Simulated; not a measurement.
# ScTaN2: the cost of one run

Method: DFT PBE, scalar-relativistic, plane waves, PAW.

1 further run of the same task is left out (it didn't finish).

### Step 1. The starting structure

Symmetry: Cmmm, No. 65, orthorhombic system. Conventional cell: a = 3.262 Å, b = 6.785 Å, c = 5.907 Å, α = 90.00°, β = 90.00°, γ = 90.00°. Sc (site symmetry mmm) has 4 N at 3.20 Å and 2 Sc at 3.26 Å and 4 Ta at 3.37 Å as nearest neighbours. Ta (site symmetry mmm) has 6 N at 2.04 to 2.17 Å as nearest neighbours. N (site symmetry m2m) has 2 N at 1.89 Å and 3 Ta at 2.04 to 2.17 Å as nearest neighbours.

As a file:

```cif
data_structure
_symmetry_space_group_name_H-M 'Cmmm'
_symmetry_Int_Tables_number 65
_cell_length_a 3.2620
_cell_length_b 6.7845
_cell_length_c 5.9070
_cell_angle_alpha 90.000
_cell_angle_beta 90.000
_cell_angle_gamma 90.000
_cell_volume 130.73
loop_
_atom_site_label
_atom_site_type_symbol
_atom_site_symmetry_multiplicity
_atom_site_Wyckoff_symbol
_atom_site_fract_x
_atom_site_fract_y
_atom_site_fract_z
_atom_site_occupancy
Sc1 Sc 2 d 0.00000 0.00000 0.50000 1
Ta1 Ta 2 b 0.50000 0.00000 0.00000 1
N1 N 4 i 0.00000 0.18001 0.00000 1
```

The cell is invented: random cell by space group and Wyckoff sites (Cmmm, No. 65). The dimensions are guesses.

### Step 2. Probe: one point on a coarse mesh

Contents of input.yaml:

```yaml
crystal:
  lattice:
    - [1.63100648, -3.3922749, 0.0]
    - [1.63100648, 3.3922749, 0.0]
    - [0.0, 0.0, 5.90699273]
  atoms:
    - { symbol: Sc, position: [0.0, 0.0, 0.5] }
    - { symbol: Ta, position: [0.5, 0.5, 0.0] }
    - { symbol: "N", position: [0.81999062, 0.18000938, 0.0] }
    - { symbol: "N", position: [0.18000938, 0.81999062, 0.0] }
basis:
  ecutwfc: 420
kpoints:
  mp_grid: { grid: [6, 6, 4] }
hamiltonian:
  xc: pbe
scf:
  occupations: { method: gaussian, width: 0.1 }
  lower_state_search: "off"
output:
  forces: true
  stress: true
  eigenvalues: true
```

Command:

```sh
dft run input.yaml --threads 1 --pin off --max-ram 2560MiB --backend cpu --events-out ev --progress --plain --runs-dir out
```

What time and memory should one allow on 1 thread of Arm Neoverse V2, shared host?

About 3 s, with a peak of 0.36 GiB.
